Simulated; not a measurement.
# CsW: one candidate structure, part 4 of 4

Where does CsW go from the start given, AuCd (B19) type (Pmma, No. 51)?

DFT PBE, scalar-relativistic, plane waves, PAW. The steps go on from the part before.

### 7 Results

This closing draws on all 4 parts. Changes of volume or cell count from the first structure of part 1.

Formation energies count from the elements, computed with the same settings in runs not shown here.

```
                          quantity                                                                       value
                              cell  a = 4.533 Å, b = 3.182 Å, c = 11.390 Å, α = 90.00°, β = 90.00°, γ = 90.00°
                       space group                                                               Pmma (No. 51)
                            volume                                                               41.08 Å³/atom
                   gap on the mesh                                                                none (metal)
formation energy from the elements                                                              +1.630 eV/atom
```

**Reading.** The space group stayed Pmma, and from the first guess the volume went from 30.84 to 41.08 Å³/atom. The formation energy of +1.63 eV/atom is positive, so the elements lie lower than this structure; another structure of the compound can lie lower. The runs treat W without spin-orbit coupling.

Run times: 5 timed runs behind this (inputs of 4 atoms) took 6.5 s to 3.7 min of wall time each (median 40 s), on one thread of Arm Neoverse V1. Of these: PBE single point, 6.5 s; PBE cell relaxation (3 runs), 16 s to 3.7 min each. Launch command: `dft run input.yaml --threads 1 --pin off --max-ram 2560MiB --backend cpu --events-out ev --progress --plain --runs-dir out`. This isn't a like-for-like benchmark. The hosts were shared, and the program was a development build.
